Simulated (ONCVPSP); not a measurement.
**Pseudopotential generation for chlorine: ONCV, PBE**

Task: generate the file, and judge it by its errors in other configurations, its logarithmic derivatives, its ghosts and its cutoff.

The numbers are computed with ONCVPSP 4.0.1.1 (patched build) (PBE, scalar-relativistic, spin-unpolarised reference atom).

## Step 1: The atom and the settings

Typed settings, in words:

```json
{
 "element": "chlorine (Cl, Z = 17)",
 "type": "optimised norm-conserving Vanderbilt (ONCV)",
 "frozen core": "[Ne]",
 "valence charge": "7",
 "reference configuration": "3s1.75 3p5.25",
 "partial waves": "3s: rc 1.05 bohr, ncon 4, nbas 9, qcut 6.1 1/bohr, 2 projectors, debl 1.8 Ha; 3p: rc 1.40 bohr, ncon 3, nbas 7, qcut 6.5 1/bohr, 2 projectors, debl 3 Ha; d scattering state at 0.07 Ha: rc 1.15 bohr, ncon 4, nbas 8, qcut 7.4 1/bohr, 1 projector",
 "local potential": "polynomial inside 0.90 bohr (lpopt 5, dvloc0 -1 Ha)",
 "core correction": "not asked for"
}
```

The nodes and maxima of the atom's own shells, from an earlier all-electron run, set the scale for the radii.

All-electron outer shells of the reference configuration (PBE, scalar-relativistic, ld1.x):

| shell | level (eV) | outermost node (bohr) | outermost maximum (bohr) |
| --- | --- | --- | --- |
| 2s | -253.05 | 0.12 | 0.36 |
| 2p | -191.97 | – | 0.30 |
| 3s | -20.86 | 0.55 | 1.27 |
| 3p | -8.73 | 0.53 | 1.43 |

## Step 2: The generation run

Cl.dat reads:

```
# ATOM AND REFERENCE CONFIGURATION
# atsym  z   nc   nv     iexc    psfile
  Cl 17.00    3    2        4      upf
#
#   n    l    f
    1    0    2.00
    2    0    2.00
    2    1    6.00
    3    0    1.75
    3    1    5.25
#
# PSEUDOPOTENTIAL AND OPTIMIZATION
# lmax
    2
#
#   l,   rc,      ep,       ncon, nbas, qcut
    0    1.05    0.00    4    9    6.10
    1    1.40    0.00    3    7    6.50
    2    1.15    0.07    4    8    7.40
#
# LOCAL POTENTIAL
# lloc, lpopt,  rc(5),   dvloc0
    4    5    0.90   -1.00
#
# VANDERBILT-KLEINMAN-BYLANDER PROJECTORs
# l, nproj, debl
    0    2    1.80
    1    2    3.00
    2    1    2.90
#
# MODEL CORE CHARGE
# icmod, fcfact, rcfact
    0    0.00    0.00
#
# LOG DERIVATIVE ANALYSIS
# epsh1, epsh2, depsh
   -2.00    5.00    0.02
#
# OUTPUT GRID
# rlmax, drl
    6.00    0.01
#
# TEST CONFIGURATIONS
# ncnf
    4
# nvcnf
#   n    l    f
    2
    3    0    2.00
    3    1    5.00
#
    2
    3    0    2.00
    3    1    4.00
#
    2
    3    0    2.00
    3    1    3.00
#
    2
    3    0    1.00
    3    1    5.00
#
```

The run is started by

```console
$ oncvpsp.x < Cl.dat > Cl.out
```

What the program wrote to Cl.out (without the consistency checks and plot data):

```text
ONCVPSP  (Optimized Norm-Conservinng Vanderbilt PSeudopotential)
scalar-relativistic version 4.0.1.1, modified

#   n    l    f        energy (Ha)
    1    0    2.00    -1.0112163E+02
    2    0    2.00    -9.2992179E+00
    2    1    6.00    -7.0548726E+00
    3    0    1.75    -7.6659148E-01
    3    1    5.25    -3.2097863E-01

Reference configufation results
  iterations    23
  all-electron total energy (Ha)   -4.61322034D+02

Begin loop to  construct optimized pseudo wave functions
and semi-local pseudopoentials for all angular momenta

   Wellstate for l =  0  n =  4
     eigenvalue =   1.0334
     asymptotic potential =   1.5334
     half-point radius =  2.7175

Calculating optimized projector #   1

 for l=   0

    Fraction of norm inside rc  0.195138
    Optimizing pswf for qcut=   6.08 a_B^-1,  ecut=  18.49 Ha
    Residual kinetic energy error=  1.34D-03 Ha

    Energy error per electron        Cutoff
         Ha          eV             Ha
         0.01000     0.27211       11.08
         0.00100     0.02721       43.47
         0.00010     0.00272      204.57
         0.00001     0.00027      267.98

Calculating optimized projector #   2

 for l=   0

    Fraction of norm inside rc  0.087569
    Optimizing pswf for qcut=   6.08 a_B^-1,  ecut=  18.49 Ha
    Residual kinetic energy error=  3.77D-03 Ha

    Energy error per electron        Cutoff
         Ha          eV             Ha
         0.01000     0.27211       15.00
         0.00100     0.02721       25.88
         0.00010     0.00272      249.06
         0.00001     0.00027      293.64

   Wellstate for l =  1  n =  5
     eigenvalue =   2.6790
     asymptotic potential =   3.1790
     half-point radius =  3.2704

Calculating optimized projector #   1

 for l=   1

    Fraction of norm inside rc  0.326602
    Optimizing pswf for qcut=   6.50 a_B^-1,  ecut=  21.14 Ha
    Residual kinetic energy error=  2.67D-05 Ha

    Energy error per electron        Cutoff
         Ha          eV             Ha
         0.01000     0.27211        5.23
         0.00100     0.02721        9.18
         0.00010     0.00272       18.20
         0.00001     0.00027       34.73

Calculating optimized projector #   2

 for l=   1

    Fraction of norm inside rc  0.096577
    Optimizing pswf for qcut=   6.50 a_B^-1,  ecut=  21.14 Ha
    Residual kinetic energy error=  8.93D-05 Ha

    Energy error per electron        Cutoff
         Ha          eV             Ha
         0.01000     0.27211        7.16
         0.00100     0.02721       12.48
         0.00010     0.00272       20.82
         0.00001     0.00027       55.43

   Wellstate for l =  2  n =  3
     eigenvalue =   0.0700
     asymptotic potential =   0.5700
     half-point radius = 25.7091

Calculating optimized projector #   1

 for l=   2

    Fraction of norm inside rc  0.002037
    Optimizing pswf for qcut=   7.41 a_B^-1,  ecut=  27.47 Ha
    Residual kinetic energy error=  4.12D-05 Ha

    Energy error per electron        Cutoff
         Ha          eV             Ha
         0.01000     0.27211        2.16
         0.00100     0.02721       11.64
         0.00010     0.00272       23.17
         0.00001     0.00027       58.78

Construct Vanderbilt / Kleinmman-Bylander projectors

B matrix Hermiticity error, ll=   0
   1   2    1.1832E-04

  Orthonormal projector coefficients -4.0111E+01  8.8351E+00

B matrix Hermiticity error, ll=   1
   1   2   -1.7409E-04

  Orthonormal projector coefficients  8.8879E+00  6.8313E-01

Pseudoatom total energy  -14.809397

Diagnostic tests using Vanderbilt-Kleinman-Bylander pseudopotentials
  1 or more projectors used as specified by nproj input data

   l    rcore       rmatch      e in        delta e   norm test  slope test

   0   1.0538560   1.0858534  -0.7665915   0.0000008   1.0000709   1.0000541
run_diag: lschvkbbe ERROR   2   1   0  60  1.03340852E+00  8.80067666E-01
   0   1.0538560   1.0858534   1.0334085  -0.1533409   0.0316192   0.0392607

   1   1.4043791   1.4470191  -0.3209786   0.0000110   1.0000410   1.0011309
   1   1.4043791   1.4470191   2.6790214   0.0000158   1.0002817   1.0002817

   2   1.1527921   1.1877934   0.0700000   0.0000281   1.0000034   1.0000034

 Testing for bound ghosts
   n   l    E NL Schr. Eq   E Basis Diag.   E Cutoff

       0                      -10.211000    311.49  WARNING - GHOST(-)
   1   0       -0.766591       -0.722375    311.49

   2   1       -0.320968       -0.302683    111.93

       2                     -806.227144    192.36  WARNING - GHOST(-)

 Testing for highly-localized positive-energy ghosts
       l    <radius>/rc     E Basis Diag.   E Cutoff

Test configuration 0

   n   l     f        eae           eps        diff
   1   0  2.0000 -101.12163234
   2   0  2.0000   -9.29921786
   2   1  6.0000   -7.05487259
   3   0  1.7500   -0.76659148   -0.76659067    8.09D-07
   3   1  5.2500   -0.32097863   -0.32096765    1.10D-05

    Total energies and differences
      AE_ref= -4.61322034D+02  AE_tst= -4.61322034D+02  dif=  0.00D+00
      PS_ref= -1.48093965D+01  PS_tst= -1.48093965D+01  dif= -1.78D-14
      PSP excitation error=  1.78D-14

Test configuration 1

   n   l     f        eae           eps        diff
   1   0  2.0000 -101.10868280
   2   0  2.0000   -9.28644538
   2   1  6.0000   -7.04225176
   3   0  2.0000   -0.76041725   -0.76041087    6.38D-06
   3   1  5.0000   -0.31586689   -0.31585753    9.36D-06

    Total energies and differences
      AE_ref= -4.61322034D+02  AE_tst= -4.61433302D+02  dif= -1.11D-01
      PS_ref= -1.48093965D+01  PS_tst= -1.49206691D+01  dif= -1.11D-01
      PSP excitation error=  4.49D-06

Test configuration 2

   n   l     f        eae           eps        diff
   1   0  2.0000 -101.58997250
   2   0  2.0000   -9.75782389
   2   1  6.0000   -7.51474620
   3   0  2.0000   -1.17943899   -1.17933283    1.06D-04
   3   1  4.0000   -0.71388463   -0.71377819    1.06D-04

    Total energies and differences
      AE_ref= -4.61322034D+02  AE_tst= -4.60923400D+02  dif=  3.99D-01
      PS_ref= -1.48093965D+01  PS_tst= -1.44107621D+01  dif=  3.99D-01
      PSP excitation error=  4.32D-07

Test configuration 3

   n   l     f        eae           eps        diff
   1   0  2.0000 -102.16287788
   2   0  2.0000  -10.31132582
   2   1  6.0000   -8.07035097
   3   0  2.0000   -1.65066312   -1.65009061    5.73D-04
   3   1  3.0000   -1.16439521   -1.16380553    5.90D-04

    Total energies and differences
      AE_ref= -4.61322034D+02  AE_tst= -4.59988241D+02  dif=  1.33D+00
      PS_ref= -1.48093965D+01  PS_tst= -1.34758321D+01  dif=  1.33D+00
      PSP excitation error=  2.29D-04

Test configuration 4

   n   l     f        eae           eps        diff
   1   0  2.0000 -101.63839345
   2   0  2.0000   -9.80616435
   2   1  6.0000   -7.56236577
   3   0  1.0000   -1.20296095   -1.20287292    8.80D-05
   3   1  5.0000   -0.73443182   -0.73432414    1.08D-04

    Total energies and differences
      AE_ref= -4.61322034D+02  AE_tst= -4.60456348D+02  dif=  8.66D-01
      PS_ref= -1.48093965D+01  PS_tst= -1.39436905D+01  dif=  8.66D-01
      PSP excitation error= -1.94D-05
```

Run time: 4.7 s. Hardware: 1 thread of Neoverse-N1, shared host.

Partial waves on a coarse radial grid (AE all-electron, PS pseudo):

| r (bohr) | 3p AE | 3p PS | 3s AE | 3s PS |
| --- | --- | --- | --- | --- |
| 0.070 | -0.1215 | 0.0049 | 0.1982 | 0.0197 |
| 0.140 | -0.2757 | 0.0193 | -0.0842 | 0.0404 |
| 0.210 | -0.3537 | 0.0429 | -0.3281 | 0.0661 |
| 0.280 | -0.3507 | 0.0753 | -0.4315 | 0.1013 |
| 0.350 | -0.2880 | 0.1156 | -0.4110 | 0.1463 |
| 0.420 | -0.1882 | 0.1631 | -0.3065 | 0.1990 |
| 0.490 | -0.0695 | 0.2167 | -0.1555 | 0.2590 |
| 0.560 | 0.0547 | 0.2750 | 0.0135 | 0.3281 |
| 0.630 | 0.1759 | 0.3364 | 0.1820 | 0.4049 |
| 0.700 | 0.2886 | 0.3991 | 0.3384 | 0.4832 |
| 0.770 | 0.3901 | 0.4612 | 0.4763 | 0.5571 |
| 0.840 | 0.4789 | 0.5210 | 0.5930 | 0.6274 |
| 0.910 | 0.5550 | 0.5769 | 0.6884 | 0.6973 |
| 0.980 | 0.6185 | 0.6276 | 0.7631 | 0.7638 |
| 1.050 | 0.6698 | 0.6719 | 0.8184 | 0.8183 |
| 1.120 | 0.7098 | 0.7090 | 0.8561 | 0.8560 |
| 1.190 | 0.7395 | 0.7383 | 0.8784 | 0.8783 |
| 1.260 | 0.7600 | 0.7593 | 0.8875 | 0.8874 |
| 1.330 | 0.7724 | 0.7723 | 0.8856 | 0.8855 |
| 1.400 | 0.7778 | 0.7778 | 0.8745 | 0.8745 |
| 1.470 | 0.7772 | 0.7772 | 0.8562 | 0.8562 |
| 1.540 | 0.7717 | 0.7716 | 0.8322 | 0.8322 |
| 1.610 | 0.7619 | 0.7619 | 0.8040 | 0.8039 |
| 1.680 | 0.7487 | 0.7487 | 0.7725 | 0.7725 |
| 1.750 | 0.7328 | 0.7328 | 0.7389 | 0.7389 |
| 1.820 | 0.7147 | 0.7146 | 0.7040 | 0.7039 |

## Step 3: The configuration tests of the same run

Energies count from the reference configuration 3s1.75 3p5.25; the error is all-electron less pseudo.

| valence configuration | charge | ΔE all-electron (eV) | error AE − PS (meV) |
| --- | --- | --- | --- |
| 3s2 3p5 | 0 | -3.028 | +0.1 |
| 3s2 3p4 | +1 | 10.847 | 0.0 |
| 3s2 3p3 | +2 | 36.294 | +6.2 |
| 3s1 3p5 | +1 | 23.557 | -0.5 |

## Step 4: Scattering by logarithmic derivatives

Taken from the files of the generation run. The phase is arctan(r·R′/R) of the radial function R, unwrapped, with energies in Ha. A pole is an energy at which the radial function vanishes at the test radius. The pseudo phase is shifted by a multiple of π to meet the all-electron one at the reference energy. Levels narrower than the energy grid can be missing from the poles. The last column is the largest difference on the grid between −0.5 and +0.5 Ha.

| channel | radius (bohr) | reference (Ha) | poles AE | poles PS | window around the reference with phases within 0.05 rad (Ha) | largest difference near zero (rad) |
| --- | --- | --- | --- | --- | --- | --- |
| s | 1.07 | -0.77 | none | none | the whole range | 0.000 |
| p | 1.42 | -0.32 | 2.79 | 2.79 | the whole range | 0.000 |
| d | 1.17 | 0.07 | 4.80 | none | the whole range | 0.001 |

Phases (rad) along the scan:

| E (Ha) | d AE | d PS | p AE | p PS |
| --- | --- | --- | --- | --- |
| -1.98 | 0.914 | 0.917 | 0.754 | 0.752 |
| -1.62 | 0.833 | 0.835 | 0.545 | 0.543 |
| -1.26 | 0.726 | 0.728 | 0.232 | 0.230 |
| -0.90 | 0.584 | 0.585 | -0.179 | -0.179 |
| -0.54 | 0.394 | 0.394 | -0.582 | -0.582 |
| -0.18 | 0.147 | 0.147 | -0.883 | -0.883 |
| 0.18 | -0.146 | -0.145 | -1.085 | -1.085 |
| 0.54 | -0.443 | -0.442 | -1.220 | -1.221 |
| 0.90 | -0.701 | -0.699 | -1.316 | -1.317 |
| 1.26 | -0.903 | -0.899 | -1.388 | -1.388 |
| 1.62 | -1.055 | -1.050 | -1.443 | -1.443 |
| 1.98 | -1.169 | -1.163 | -1.489 | -1.489 |
| 2.34 | -1.258 | -1.250 | -1.528 | -1.528 |
| 2.70 | -1.328 | -1.319 | -1.562 | -1.562 |
| 3.06 | -1.385 | -1.375 | -1.594 | -1.595 |
| 3.42 | -1.433 | -1.422 | -1.625 | -1.625 |
| 3.78 | -1.475 | -1.462 | -1.656 | -1.657 |
| 4.14 | -1.511 | -1.496 | -1.688 | -1.689 |
| 4.50 | -1.545 | -1.527 | -1.723 | -1.726 |
| 4.86 | -1.576 | -1.555 | -1.763 | -1.769 |

## Step 5: Plane-wave cutoff and ghosts

Read off the output, the cutoffs (Ha) at which the residual kinetic energy of the hardest occupied pseudo-wave falls to 1 and 0.1 mHa per electron: 43 Ha and 205 Ha.

The program's own ghost test: GHOST(-) flagged for s at -277.9 eV, d at -21938.6 eV; no localised positive-energy state flagged.

Cutoff (Ha) at which the first wave of each channel reaches a given error (Ha per electron):

| error | s | p | d |
| --- | --- | --- | --- |
| 1.0e-02 | 11.1 | 5.2 | 2.2 |
| 3.2e-03 | 13.6 | 6.5 | 6.2 |
| 1.0e-03 | 43.5 | 9.2 | 11.6 |
| 3.2e-04 | 172.2 | 15.4 | 17.6 |
| 1.0e-04 | 204.6 | 18.2 | 23.2 |
| 3.2e-05 | 221.7 | 20.8 | 29.1 |
| 1.0e-05 | 268.0 | 34.7 | 58.8 |

## Step 6: Results

| quantity | value |
| --- | --- |
| cutoffs for 1 and 0.1 mHa per electron, occupied waves | 43 Ha and 205 Ha |
| bound ghosts | s at -277.86 eV, d at -21938.56 eV |
| GHOST(+) flags | none at low energy |
| largest test error (AE − PS) | +6.2 meV, for 3s2 3p3 |
| largest phase difference near zero energy, channels read | 0.001 rad |

It has a bound ghost (s, d), a state that the atom doesn't have, and that rules the file out. The worst unpolarised test, 3s2 3p3, is off by 6.2 meV on 36.3 eV; by total energies transferability rates as good. Atomic tests can pass in spite of a ghost, since they solve only for the levels asked. By its cutoff, 43 Ha for the looser tolerance, it is hard. The tighter tolerance needs 205 Ha, and converged work needs a cutoff nearer that. At the looser tolerance the 3s wave is the slowest; 3p needs 9 Ha. Near zero energy the phases of the channels with partial waves agree within 0.001 rad.
